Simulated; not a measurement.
**SrCd: what a guessed cell relaxes into**

Where does this trial cell of SrCd go when cell and atoms are let free?

Method: DFT PBE, scalar-relativistic, plane waves, PAW.

## (1) Starting point

It takes space group Fm-3m (No. 225, cubic). Conventional cell: a = 5.811 Å, b = 5.811 Å, c = 5.811 Å, α = 90.00°, β = 90.00°, γ = 90.00°. Sr (site symmetry m-3m) is surrounded by 6 Cd at 2.91 Å. Cd (site symmetry m-3m) has 6 Sr at 2.91 Å as nearest neighbours.

As a file:

```
Sr Cd
1.0
     0.00000    2.90544    2.90544
     2.90544    0.00000    2.90544
     2.90544    2.90544    0.00000
Sr Cd
1 1
Direct
  0.00000 0.00000 0.00000
  0.50000 0.50000 0.50000
```

A structure generator made this guess: species swapped into a database cell of BaO (Fm-3m, No. 225), with Sr on the Ba sites and Cd on the O sites. Its size is a rough estimate.

## (2) The guess as it stands, on a coarse mesh

File input.yaml:

```yaml
crystal:
  lattice:
    - [0.0, 2.90544265, 2.90544265]
    - [2.90544265, 0.0, 2.90544265]
    - [2.90544265, 2.90544265, 0.0]
  atoms:
    - { symbol: Sr, position: [0.0, 0.0, 0.0] }
    - { symbol: Cd, position: [0.5, 0.5, 0.5] }
basis:
  ecutwfc: 420
kpoints:
  mp_grid: { grid: [6, 6, 6] }
hamiltonian:
  xc: pbe
scf:
  occupations: { method: gaussian, width: 0.1 }
  lower_state_search: "off"
output:
  forces: true
  stress: true
  eigenvalues: true
```

The run is started by

```sh
$ dft run input.yaml --threads 1 --pin off --max-ram 2048MiB --backend cpu --events-out ev --progress --plain --runs-dir out
```

The log of the run (excerpt; [...] marks lines left out):

```text
Warning: RAYON_NUM_THREADS=1 ignored (pool sized by the plan → 1); use --threads N
[...]
Pseudopotentials: kind: paw
Pseudopotential: Sr, paw, valence charge 10, recommended cutoff 420 eV (normal), Sr.paw
Pseudopotential: Cd, paw, valence charge 20, recommended cutoff 420 eV (normal), Cd.paw
Functional definition: PBE
[...]
Crystal: 2 atoms, lattice volume = 49.053 Å³
Basis set: ecut = 420 eV, 941 PW (Γ), exchange–correlation on 60×60×60 points (8 copies of the dense FFT grid, shifted against one another)
Bands: 19, of which v1, the nominal top of the filled ones, is band 15 counted from 1 (14 counted from 0)
Symmetry: 48 space group operations
Space group: Fm-3m (ITA 225), of the structure as read, at distance tolerance 3.7e-5 Å
[...]
SCF converged after 6 iterations
Free energy (F): -11797.356744 eV
[...]
E sigma→0 (E₀):  -11797.353204 eV
Entropy (-TS):   -0.007081 eV (-3.541 meV/atom)
Fermi energy:    12.903490 eV
[...]
--- Forces (eV/Å), atoms counted from 1 ---
  atom   1  Sr    -0.00000000     0.00000000     0.00000000
  atom   2  Cd     0.00000000    -0.00000000     0.00000000
[...]
--- Stress (GPa, compression-positive) ---
       26.298508       0.000000      -0.000000
       -0.000000      26.298508      -0.000000
        0.000000       0.000000      26.298508
  P = ⅓ Tr σ = 26.2985 GPa (262.985 kbar)
--- Band table (eV; the first three rows and the last of 16) ---
  k-point 0: bands = ["-90.7635", "-51.8064", "-51.8064", "-51.8064", "-22.3491", "-4.3907", "-4.3907", "-4.3907", "3.1019", "3.1019", "3.2317", "3.2317", "3.2317", "6.2153", "15.8399", "15.8399", "15.8399", "17.6888", "17.6888"]
[...]
```

Wall time 1.1 s (1 thread of Arm Neoverse V1, shared host); peak memory 0.28 GiB.

Read-out: pressure 26.3 GPa, largest force 0.00 eV/Å, gap on this mesh none (metal). A guess like this is first relaxed loosely on the coarse mesh.

(Part 1 of 3 ends here.)
